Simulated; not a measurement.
# MnInF3: the cost of one run

Computed with an electronic-structure code (DFT PBE, scalar-relativistic, plane waves, PAW, unless a step's input says otherwise).

1 further run of the same task is left out (it didn't finish).

**1. Starting point**

It takes space group Pm-3m (No. 221, cubic). The conventional cell has a = 4.274 Å, b = 4.274 Å, c = 4.274 Å, α = 90.00°, β = 90.00°, γ = 90.00°. Around Mn (site symmetry m-3m) lie 12 F at 3.02 Å. In (site symmetry m-3m) has 6 F at 2.14 Å as nearest neighbours. F (site symmetry 4/mmm) has 2 In at 2.14 Å and 4 Mn at 3.02 Å as nearest neighbours.

As a file:

```cif
data_structure
_symmetry_space_group_name_H-M 'Pm-3m'
_symmetry_Int_Tables_number 221
_cell_length_a 4.2743
_cell_length_b 4.2743
_cell_length_c 4.2743
_cell_angle_alpha 90.000
_cell_angle_beta 90.000
_cell_angle_gamma 90.000
_cell_volume 78.09
loop_
_atom_site_label
_atom_site_type_symbol
_atom_site_symmetry_multiplicity
_atom_site_Wyckoff_symbol
_atom_site_fract_x
_atom_site_fract_y
_atom_site_fract_z
_atom_site_occupancy
Mn1 Mn 1 a 0.00000 0.00000 0.00000 1
In1 In 1 b 0.50000 0.50000 0.50000 1
F1 F 3 c 0.00000 0.50000 0.50000 1
```

This is candidate A: cubic perovskite type (Pm-3m, No. 221).

(A quick probe on a coarse mesh, which set the mesh and smearing, is not shown.)

**3. Rough relaxation on the coarse mesh (candidate A)**

Input file input.yaml:

```yaml
crystal:
  lattice:
    - [4.2742771576, 0.0, 0.0]
    - [0.0, 4.2742771576, 0.0]
    - [0.0, 0.0, 4.2742771576]
  atoms:
    - { symbol: Mn, position: [0.0, 0.0, 0.0], spin: 5.25 }
    - { symbol: In, position: [0.5, 0.5, 0.5] }
    - { symbol: F, position: [0.0, 0.5, 0.5] }
    - { symbol: F, position: [0.5, 0.0, 0.5] }
    - { symbol: F, position: [0.5, 0.5, 0.0] }
basis:
  ecutwfc: 420
kpoints:
  mp_grid: { grid: [4, 4, 4] }
hamiltonian:
  xc: pbe
scf:
  occupations: { method: gaussian, width: 0.1 }
  lower_state_search: "off"
output:
  forces: true
  stress: true
  eigenvalues: true
  populations: true
magnetization:
  spin_polarized: true
relax:
  adjacent_minimum: "off"
  f_tol: 0.04
  max_steps: 70
  cell: { stress_tol: 0.4 }
```

Started as:

```console
> dft run input.yaml --threads 1 --pin off --max-ram 2560MiB --backend cpu --events-out ev --progress --plain --runs-dir out
```

**Question.** How long does this run take on 1 thread of Intel Xeon Platinum 8488C (Sapphire Rapids), shared host, and how much memory does it need?

About 22 s, with a peak of 0.44 GiB.
